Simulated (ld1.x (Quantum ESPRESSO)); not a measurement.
# A TM potential for protactinium, from input to tests

Aim: build the potential from the settings below, then test how well it stands in for the atom: other configurations, scattering, ghost states and the plane-wave cutoff that it needs.

Program: ld1.x (Quantum ESPRESSO) 7.5. Reference atom: PBEsol, scalar-relativistic, spherical and spin-unpolarised. All values are calculated.

**1. The design**

Typed settings, in words:

* element: protactinium (Pa, Z = 91)
* type: norm-conserving Troullier–Martins (Kleinman–Bylander form)
* frozen core: [Rn]
* valence charge: 5
* reference configuration: 5f2 6d1 7s1.5 7p0 (charge +0.5)
* partial waves: 7s (bound): rc 2.85 bohr; 7p (bound, empty): rc 4.05 bohr; 6d (bound): rc 4.20 bohr; 5f (bound): rc 1.95 bohr
* local potential: all-electron potential smoothed inside 2.50 bohr (lloc = -1)
* core correction: a·sin(br)/r model core, default radius (core density twice the valence density)

An earlier all-electron run gives the scale for the radii.

All-electron outer shells of the reference configuration (PBEsol, scalar-relativistic, ld1.x):

| shell | level (eV) | outermost node (bohr) | outermost maximum (bohr) |
| --- | --- | --- | --- |
| 6s | -48.59 | 0.80 | 1.39 |
| 6p | -25.28 | 0.91 | 1.65 |
| 7s | -6.61 | 1.79 | 3.45 |
| 5f | -5.21 | 0.45 | 1.11 |
| 6d | -5.02 | 1.10 | 2.43 |
| 7p | -3.12 | 2.25 | 4.66 |

**2. Generation**

Contents of Pa.in:

```
 &input
   title='Pa', zed=91., rel=1, dft='PBESOL', iswitch=3,
   config='[Rn] 5f2 6d1 7s1.5 7p0',
   nld=4, rlderiv=4.55, eminld=-2.0, emaxld=5.0, deld=0.02
 /
 &inputp
   pseudotype=2, tm=.true., lloc=-1, rcloc=2.50,
   nlcc=.true.,
   file_pseudopw='Pa.UPF', file_wfcaegen='ae.wfc', file_wfcncgen='nc.wfc', file_beta='beta', file_chi='chi'
 /
4
7S  1  0   1.50   0.00  2.85  2.85  0.0
7P  2  1   0.00   0.00  4.05  4.05  0.0
6D  3  2   1.00   0.00  4.20  4.20  0.0
5F  4  3   2.00   0.00  1.95  1.95  0.0
 &test
   configts(1)='5f2 6d1 7s1.5 7p0'
 /
```

The run is started by

```sh
$ ld1.x < Pa.in > Pa.out
```

What the program wrote to Pa.out (without the banner and most projector matrices):

```text
     Program LD1 v.7.5
     --------------------------- All-electron run ----------------------------

     Pa
     scalar relativistic calculation

     atomic number is 91.00
     dft =PBESOL   lsd =0 sic =0 latt =0  beta=0.20 tr2=1.0E-14
     Exchange-correlation= PBESOL
                           (   1   4  10   8   0   0   0)
     mesh =1291 r(mesh) = 100.90107 a.u. xmin = -7.00 dx = 0.01250
     1 Ry =  13.60569312 eV, c = 137.03599908

     n l     nl                  e(Ry)          e(Ha)          e(eV)
     1 0     1S 1( 2.00)     -8306.8841     -4153.4420   -113020.9156
     2 0     2S 1( 2.00)     -1546.8481      -773.4241    -21045.9410
     2 1     2P 1( 6.00)     -1289.2322      -644.6161    -17540.8976
     3 0     3S 1( 2.00)      -389.1711      -194.5856     -5294.9429
     3 1     3P 1( 6.00)      -317.4974      -158.7487     -4319.7727
     4 0     4S 1( 2.00)       -98.5434       -49.2717     -1340.7512
     4 1     4P 1( 6.00)       -75.1320       -37.5660     -1022.2229
     3 2     3D 1(10.00)      -254.4481      -127.2241     -3461.9430
     5 0     5S 1( 2.00)       -21.8632       -10.9316      -297.4641
     5 1     5P 1( 6.00)       -14.6764        -7.3382      -199.6828
     4 2     4D 1(10.00)       -51.2764       -25.6382      -697.6514
     6 0     6S 1( 2.00)        -3.5715        -1.7857       -48.5921
     5 2     5D 1(10.00)        -7.0497        -3.5249       -95.9162
     4 3     4F 1(14.00)       -25.8530       -12.9265      -351.7486
     6 1     6P 1( 6.00)        -1.8580        -0.9290       -25.2787
     5 3     5F 1( 2.00)        -0.3830        -0.1915        -5.2104
     6 2     6D 1( 1.00)        -0.3686        -0.1843        -5.0144
     7 0     7S 1( 1.50)        -0.4858        -0.2429        -6.6092
     7 1     7P 1( 0.00)        -0.2296        -0.1148        -3.1239

     final scf error:  4.9E-15 reached in  31 iterations

     Etot =  -54398.232995 Ry,  -27199.116498 Ha, -740125.664566 eV

     Ekin =   63764.043257 Ry,   31882.021629 Ha,  867554.004839 eV
     Encl = -137522.567288 Ry,  -68761.283644 Ha,-1871089.848006 eV
     Eh   =   20272.196809 Ry,   10136.098405 Ha,  275817.288714 eV
     Exc  =    -911.905774 Ry,    -455.952887 Ha,  -12407.110113 eV

     normalization and overlap integrals

     s(1S/1S) =  1.000000  <r> =   0.0139  <r2> =    0.0003  r(max) =   0.0082
     s(2S/2S) =  1.000000  <r> =   0.0582  <r2> =    0.0040  r(max) =   0.0492
     s(2P/2P) =  1.000000  <r> =   0.0541  <r2> =    0.0036  r(max) =   0.0419
     s(3S/3S) =  1.000000  <r> =   0.1502  <r2> =    0.0259  r(max) =   0.1390
     s(3P/3P) =  1.000000  <r> =   0.1543  <r2> =    0.0276  r(max) =   0.1407
     s(4S/4S) =  1.000000  <r> =   0.3259  <r2> =    0.1198  r(max) =   0.3093
     s(4P/4P) =  1.000000  <r> =   0.3507  <r2> =    0.1396  r(max) =   0.3293
     s(3D/3D) =  1.000000  <r> =   0.1403  <r2> =    0.0230  r(max) =   0.1152
     s(5S/5S) =  1.000000  <r> =   0.6817  <r2> =    0.5193  r(max) =   0.6467
     s(5P/5P) =  1.000000  <r> =   0.7680  <r2> =    0.6618  r(max) =   0.7147
     s(4D/4D) =  1.000000  <r> =   0.3643  <r2> =    0.1527  r(max) =   0.3334
     s(6S/6S) =  1.000000  <r> =   1.5083  <r2> =    2.5409  r(max) =   1.3863
     s(5D/5D) =  1.000000  <r> =   0.9069  <r2> =    0.9342  r(max) =   0.8201
     s(4F/4F) =  1.000000  <r> =   0.3623  <r2> =    0.1539  r(max) =   0.2906
     s(6P/6P) =  1.000000  <r> =   1.8621  <r2> =    3.9027  r(max) =   1.6514
     s(5F/5F) =  1.000000  <r> =   1.5953  <r2> =    3.2441  r(max) =   1.1070
     s(6D/6D) =  1.000000  <r> =   3.1464  <r2> =   11.6283  r(max) =   2.4330
     s(7S/7S) =  1.000000  <r> =   3.9512  <r2> =   17.5184  r(max) =   3.4526
     s(7P/7P) =  1.000000  <r> =   5.4523  <r2> =   33.5576  r(max) =   4.6606

     ------------------------ End of All-electron run ------------------------

     --------------------- Generating NC pseudopotential ---------------------

      Generating local potential from pseudized AE potential:
      Matching radius rcloc =   2.5000

      Local pseudo, rcloc= 2.495 Estimated cut-off energy=     3.97 Ry

      Computing core charge for nlcc:

       r > 2.53 : true rho core
       r < 2.53 : rho core = a sin(br)/r    a=   1.74  b=   1.07

      Integrated core pseudo-charge :   5.29

      Wfc   7S  rcut= 2.827  Using Troullier-Martins method

      Wfc   7P  rcut= 4.011  Using Troullier-Martins method

      Wfc   6D  rcut= 4.217  Using Troullier-Martins method

      Wfc   5F  rcut= 1.943  Using Troullier-Martins method

     ------------------- End of pseudopotential generation -------------------

     [... the all-electron block is printed once more ...]


     Computing logarithmic derivative in   4.57410
     Computing logarithmic derivative in   4.57410
     Computing the partial wave expansion
     R is outside the sphere for l=    0 j= 0.00
     R is outside the sphere for l=    1 j= 0.00
     R is outside the sphere for l=    2 j= 0.00
     R is outside the sphere for l=    3 j= 0.00

     ---------------------- Testing the pseudopotential ----------------------

     Pa
     scalar relativistic calculation

     atomic number is 91.00   valence charge is  5.00
     dft =PBESOL   lsd =0 sic =0 latt =0  beta=0.20 tr2=1.0E-14
     mesh =1291 r(mesh) = 100.90107 xmin = -7.00 dx = 0.01250

     n l     nl             e AE (Ry)        e PS (Ry)    De AE-PS (Ry)
     4 3     5F   1( 2.00)       -0.38295       -0.38295       -0.00000
     3 2     6D   1( 1.00)       -0.36855       -0.36855        0.00000
     1 0     7S   1( 1.50)       -0.48577       -0.48577       -0.00000
     2 1     7P   1( 0.00)       -0.22960       -0.22960       -0.00000

     eps = 5.7E-16  iter =  5

     Etot =  -54398.232995 Ry,  -27199.116498 Ha, -740125.664566 eV
     Etotps =   -12.001023 Ry,      -6.000512 Ha,    -163.282239 eV

     Ekin =      20.041948 Ry,      10.020974 Ha,     272.684594 eV
     Encl =     -24.009680 Ry,     -12.004840 Ha,    -326.668343 eV
     Ehrt =       6.904906 Ry,       3.452453 Ha,      93.946027 eV
     Ecxc =      -6.755409 Ry,      -3.377705 Ha,     -91.912024 eV
     (Ecc =      -3.546142 Ry,      -1.773071 Ha,     -48.247716 eV)
     Epseu=      -8.182787 Ry,      -4.091394 Ha,    -111.332492 eV

     ---------------------- End of pseudopotential test ----------------------
```

Run time: 1.9 s. Hardware: 1 thread of Neoverse-V2, shared host. (Generation and the later configuration tests together.)

All-electron and pseudo partial waves u(r) = r·R(r), from the program's wave files:

```csv
r (bohr),7p AE,7p PS
0.210,-0.0559,0.0020
0.420,0.0273,0.0080
0.630,0.1365,0.0178
0.840,0.0335,0.0308
1.050,-0.1106,0.0467
1.260,-0.2023,0.0649
1.470,-0.2272,0.0850
1.680,-0.1995,0.1068
1.890,-0.1386,0.1301
2.100,-0.0603,0.1555
2.310,0.0239,0.1833
2.520,0.1066,0.2143
2.730,0.1835,0.2488
2.940,0.2524,0.2868
3.150,0.3123,0.3270
3.360,0.3628,0.3675
3.570,0.4042,0.4051
3.780,0.4369,0.4370
3.990,0.4615,0.4615
4.200,0.4786,0.4786
4.410,0.4889,0.4889
4.620,0.4933,0.4933
4.830,0.4925,0.4925
5.040,0.4874,0.4874
5.250,0.4786,0.4786
5.460,0.4669,0.4669
```

[end of part 1 of 2]
